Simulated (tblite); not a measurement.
# SiAsH5 (SMILES [SiH3][AsH2]): GFN1-xTB

Aim: the vertical singlet–triplet gap of SiAsH5 at GFN1-xTB, from 2 runs. 

The results are computed with tblite 0.8.0.

19 further runs of the same task are left out: 2 that didn't finish, 17 set aside as unsound or not needed.

### Step 1. The system as given

SiAsH5: 7 atoms, total charge 0, spin state singlet. As SMILES, `[SiH3][AsH2]`. The shape comes from GFN2-xTB, which is rough for such elements, and wasn't checked as a minimum.

Bond lengths: Si1–As2 2.322 Å, Si1–H3 1.469 Å, Si1–H4 1.469 Å, Si1–H5 1.468 Å, As2–H6 1.501 Å, As2–H7 1.501 Å. Angles: Si1–As2–H6 92.6°, Si1–As2–H7 92.6°, As2–Si1–H3 109.7°, As2–Si1–H4 109.7°, As2–Si1–H5 114.9°, H6–As2–H7 89.4°, H3–Si1–H4 107.7°, H3–Si1–H5 107.3°, H4–Si1–H5 107.3°.

### Step 2. Energy and gradient at GFN1-xTB

Contents of molecule.xyz:

```xyz
7

Si    -0.573120    -0.471420    -0.387900
As     0.927030     0.234230     1.238460
H     -1.915930    -0.589070     0.195370
H     -0.181560    -1.799240    -0.878940
H     -0.680790     0.411580    -1.555400
H      0.442530     1.653270     1.167020
H      1.981830     0.560650     0.221390
```

Contents of calc.py:

```python
"""GFN1-xTB energy and gradient with ASE"""
import json
import numpy as np
from ase.io import read
from tblite.ase import TBLite
from ase.units import kJ, mol as mol_
from ase.units import Debye

system = read("molecule.xyz")
start = system.get_positions()

system.calc = TBLite(method="GFN1-xTB", charge=0, accuracy=0.1, spin_polarization=1.0)
print(f"E: {system.get_potential_energy() / (kJ / mol_):.6f} kJ/mol")
print(f"Dipole: {np.linalg.norm(system.get_dipole_moment()) / Debye:.4f} D")
print("Charges:", np.round(system.get_charges(), 4))
print("Forces (eV/angstrom):")
for a, F in zip(system, system.get_forces()):
    print(f"{a.symbol:<2} {F[0]:11.6f} {F[1]:11.6f} {F[2]:11.6f}")
json.dump(dict(energy=system.get_potential_energy(), forces=system.get_forces().tolist(), dipole=system.get_dipole_moment().tolist(), charges=system.get_charges().tolist(),
               symbols=system.get_chemical_symbols(), start=start.tolist(), final=system.positions.tolist()), open("results.json", "w"))
```

Launch:

```
python calc.py
```

Standard output:

```text
------------------------------------------------------------
  cycle        total energy    energy error   density error
------------------------------------------------------------
      1     -6.886898980153  -6.9276644E+00   1.6605229E-01
      2     -6.876729236133   1.0169744E-02   1.2685448E-01
      3     -6.882944102423  -6.2148663E-03   8.2241381E-02
      4     -6.914898803270  -3.1954701E-02   1.0497130E-02
      5     -6.915097848635  -1.9904536E-04   2.1777738E-03
      6     -6.915119470716  -2.1622081E-05   3.6931706E-04
      7     -6.915119266364   2.0435201E-07   2.5221829E-04
      8     -6.915119545267  -2.7890315E-07   2.9877869E-05
      9     -6.915119547934  -2.6669458E-09   3.7700814E-06
     10     -6.915119547949  -1.4883206E-11   1.3300736E-06
------------------------------------------------------------

 total:                                   0.007 sec
E: -18155.643875 kJ/mol
Dipole: 0.7283 D
Charges: [ 0.1728  0.0556 -0.0749 -0.0749 -0.072  -0.0033 -0.0033]
Forces (eV/angstrom):
Si    0.296846    0.178809    0.271701
As   -0.013754    0.148492   -0.192946
H     0.146384   -0.053982   -0.240586
H    -0.211471    0.196261   -0.019880
H    -0.120002   -0.242927    0.078038
H    -0.050408   -0.112077    0.053747
H    -0.047596   -0.114577    0.049927
```

It took 1 s on 1 thread of Intel Xeon at 2.70GHz, shared host.

### Step 3. The triplet

Contents of script.py:

```python
import json
import numpy as np
from tblite.interface import Calculator

symbols = ["Si", "As", "H", "H", "H", "H", "H"]
numbers = np.array([14, 33, 1, 1, 1, 1, 1])
positions = np.array([  # bohr
    [-1.083040, -0.890855, -0.733025],
    [1.751833, 0.442631, 2.340350],
    [-3.620583, -1.113181, 0.369196],
    [-0.343099, -3.400071, -1.660956],
    [-1.286507, 0.777773, -2.939280],
    [0.836261, 3.124228, 2.205348],
    [3.745116, 1.059475, 0.418366],
])

tb = Calculator("GFN1-xTB", numbers, positions, charge=0, uhf=2)
tb.set("accuracy", 0.1)
tb.add("spin-polarization", 1.0)
result = tb.singlepoint()

print(f"Total energy: {result.get('energy') * 27.211386:.8f} eV")
eps = np.atleast_2d(result.get("orbital-energies")) * 27.211386
occ = np.atleast_2d(result.get("orbital-occupations"))
filled = occ.sum(axis=0) if eps.shape[0] == 1 else occ[0]
homo = np.nonzero(filled > 0.5)[0].max()
print("  MO   occupation   energy/eV")
for i in range(max(0, homo - 4), min(eps.shape[1], homo + 5)):
    print(f"{i + 1:4d} {filled[i]:10.4f} {eps[0, i]:12.4f}")
mu = result.get("dipole") * 2.541746
print(f"Dipole moment: {np.linalg.norm(mu):.4f} D, components " + " ".join(f"{c:.4f}" for c in mu))
q = result.get("charges")
g = result.get("gradient")
print("atom     charge      dE/dx        dE/dy        dE/dz   (Eh/bohr)")
for i, s in enumerate(symbols):
    print(f"{s:<2}{i + 1:<3} {q[i]:9.4f} {g[i, 0]:12.7f} {g[i, 1]:12.7f} {g[i, 2]:12.7f}")
print(f"gradient norm {np.linalg.norm(g):.6f} Eh/bohr")
out = {k: np.asarray(result.get(k)).tolist() for k in ("energy", "gradient", "charges", "dipole", "orbital-energies", "orbital-occupations")}
out.update(symbols=symbols, positions=(positions * 0.529177210903).tolist())
json.dump(out, open("results.json", "w"))
```

Launch:

```
python script.py
```

Standard output:

```text
------------------------------------------------------------
  cycle        total energy    energy error   density error
------------------------------------------------------------
      1     -6.677473932455  -6.7182394E+00   2.7882163E-01
      2     -6.553979127318   1.2349481E-01   2.1602941E-01
      3     -6.324799515352   2.2917961E-01   2.3744365E-01
      4     -6.735191638812  -4.1039212E-01   5.3158375E-02
      5     -6.737608129935  -2.4164911E-03   3.5991125E-02
      6     -6.740513207164  -2.9050772E-03   1.4445268E-02
      7     -6.741396321129  -8.8311396E-04   4.9605660E-03
      8     -6.741507569921  -1.1124879E-04   7.7795864E-04
      9     -6.741508840338  -1.2704162E-06   3.1120448E-04
     10     -6.741508872428  -3.2090423E-08   1.9370025E-04
     11     -6.741508910557  -3.8129338E-08   9.4268783E-05
     12     -6.741508938213  -2.7656004E-08   6.0766015E-06
     13     -6.741508937494   7.1907191E-10   1.4265674E-05
     14     -6.741508938314  -8.1933749E-10   2.0259140E-06
     15     -6.741508938326  -1.2701840E-11   4.8581058E-07
------------------------------------------------------------

 total:                                   0.007 sec
Total energy: -183.44580194 eV
  MO   occupation   energy/eV
   4     1.0000     -12.9722
   5     1.0000     -12.7390
   6     1.0000     -12.3692
   7     1.0000     -11.0647
   8     0.9712      -5.9259
   9     0.0288      -5.7439
  10     0.0000      -5.2704
  11     0.0000      -5.1515
  12     0.0000      -3.9300
Dipole moment: 1.0481 D, components 0.1217 0.7348 -0.7374
atom     charge      dE/dx        dE/dy        dE/dz   (Eh/bohr)
Si1      0.2508    0.0003018    0.0121464   -0.0148617
As2      0.0429    0.0338069    0.0470813    0.0014632
H 3     -0.0705   -0.0008885    0.0015513    0.0046992
H 4     -0.0709    0.0037553   -0.0020892    0.0023181
H 5     -0.0546   -0.0036471    0.0007561   -0.0067585
H 6     -0.0502   -0.0069811   -0.0376556    0.0007287
H 7     -0.0474   -0.0263474   -0.0217902    0.0124110
gradient norm 0.081419 Eh/bohr
```

Wall time 0.16 s (1 thread of Intel Xeon at 2.70GHz, shared host).

### Step 4. Summary of results

At GFN1-xTB:

| quantity | value |
| --- | --- |
| singlet: total energy | -6.91512 Eh |
| singlet: dipole moment | 0.73 D |
| singlet: largest force on an atom | 0.440 eV/Å |
| triplet: total energy | -6.74151 Eh |
| triplet: dipole moment | 1.05 D |
| triplet: HOMO energy (as the program lists it) | -5.93 eV |
| triplet: LUMO energy (as the program lists it) | -5.74 eV |
| triplet: largest force on an atom | 2.981 eV/Å |
| vertical energy of the triplet above the singlet | 4.724 eV |

**Reading.** At this shape the triplet lies 4.72 eV (109 kcal/mol) above the singlet. The largest force (singlet) is 0.44 eV/Å: the shape isn't a stationary point for this species at this level. Mulliken charges (triplet) run from -0.07 on H4 to +0.25 on Si1.
